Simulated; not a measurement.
The same calculation of C3H8GaO (charge -1), SMILES C=[CH][GaH2-][O]C as a Python script and as an input file (unnamed code through its Python package).

`run_energy.py`
```python
# -*- coding: utf-8 -*-
"""Single point of C3H8GaO(-)."""

import dft as az

geometry_ang = [
    ("C", (2.7557, -0.4585, 0.0194)),
    ("C", (1.793, 0.3786, 0.4028)),
    ("Ga", (-0.0093, 0.3104, -0.412)),
    ("O", (-1.2575, -0.0625, 0.8971)),
    ("C", (-2.5291, -0.1263, 0.3088)),
    ("H", (2.5732, -1.1988, -0.753)),
    ("H", (3.7368, -0.4061, 0.48)),
    ("H", (1.9884, 1.1128, 1.1777)),
    ("H", (-0.3421, 1.7347, -1.0858)),
    ("H", (-0.0485, -0.8394, -1.5395)),
    ("H", (-2.8059, 0.8484, -0.1507)),
    ("H", (-2.5802, -0.9436, -0.4443)),
    ("H", (-3.2745, -0.3497, 1.0994)),
]
mol = az.Crystal.molecule()
for symbol, xyz in geometry_ang:
    mol = mol.atom(symbol, xyz)

base = mol.calculation().basis(gaussian="def2-SVP").functional("B3LYP", dispersion="d3bj").charge(-1)
done = base.run(threads=1)
rep = done.report

print(f"E = {rep['free_energy_ev']:.6f} eV = {rep['free_energy_ev'] / 27.211386246:.7f} Ha")
print("converged:", rep["converged"], " doubts:", rep["published_state_doubts"] or "none")
```

```console
$ python run_energy.py
E = -57658.065958 eV = -2118.8948419 Ha
converged: True  doubts: none
```

`input.yaml`:
```yaml
crystal:
  periodic: [false, false, false]
  atoms:
    - { symbol: C, position_ang: [2.7557, -0.4585, 0.0194] }
    - { symbol: C, position_ang: [1.793, 0.3786, 0.4028] }
    - { symbol: Ga, position_ang: [-0.0093, 0.3104, -0.412] }
    - { symbol: O, position_ang: [-1.2575, -0.0625, 0.8971] }
    - { symbol: C, position_ang: [-2.5291, -0.1263, 0.3088] }
    - { symbol: H, position_ang: [2.5732, -1.1988, -0.753] }
    - { symbol: H, position_ang: [3.7368, -0.4061, 0.48] }
    - { symbol: H, position_ang: [1.9884, 1.1128, 1.1777] }
    - { symbol: H, position_ang: [-0.3421, 1.7347, -1.0858] }
    - { symbol: H, position_ang: [-0.0485, -0.8394, -1.5395] }
    - { symbol: H, position_ang: [-2.8059, 0.8484, -0.1507] }
    - { symbol: H, position_ang: [-2.5802, -0.9436, -0.4443] }
    - { symbol: H, position_ang: [-3.2745, -0.3497, 1.0994] }
basis:
  gaussian: { orbitals: def2-SVP }
hamiltonian:
  xc: b3lyp
  dispersion: d3bj
total_charge: -1.0
```

The program run on that file:
```console
$ dft run input.yaml --threads 1 --pin off --max-ram 4096MiB --backend cpu --events-out ev --progress --plain --runs-dir out
Engine: dft, aarch64-unknown-linux-gnu
Functional definition: B3LYP
  parameter a0 = 0.2
  parameter ax = 0.72
  parameter ac = 0.81
  exchange = (1 - a0 - ax)*slater_x + ax*b88_x + a0*exact_x
  correlation = (1 - ac)*vwn_rpa_c + ac*lyp_c
1463 factors; their error is unknown
mean field evaluation 1: about -57652.8311 eV, gradient 4.7e1 eV
mean field evaluation 2: about -57650.3343 eV, gradient 6.0e1 eV
mean field evaluation 4: about -57657.5010 eV, gradient 3.4e0 eV
mean field evaluation 8: about -57657.5244 eV, gradient 4.9e-2 eV
mean field evaluation 16: about -57657.6437 eV, gradient 4.2e-5 eV
mean field -57657.64368659 eV, -2118.8793237276 hartree, gradient 4.2e-5 eV, S^2 0.000000; 0 other end points of the search recorded, 0 dependent functions left out
reference -57657.64396894 eV, -2118.8793341039 hartree; 33, 33 occupied and 95, 95 virtual orbitals, 1463 factors
Total energy: -57658.06595763 eV, -2118.8948419022 hartree
```

What to keep in mind:
- Total energies depend on the basis set; only differences at equal settings carry meaning.
- The geometry is a force-field or estimated start, not a minimum of this method, and the basis set is short of its limit.
- b3lyp holds the VWN-RPA fit, as in Gaussian; the form of ORCA and Turbomole is b3lyp5.
- Anions want diffuse functions, which this basis lacks.
- Hardware and time: 4.7 s on 1 thread of Arm Neoverse V2 (shared host), peak memory 0.34 GiB.

(A comment or docstring line of the script was reworded after the run, the code is as it ran; lines on the test bed's own set-up are left out of the output.)
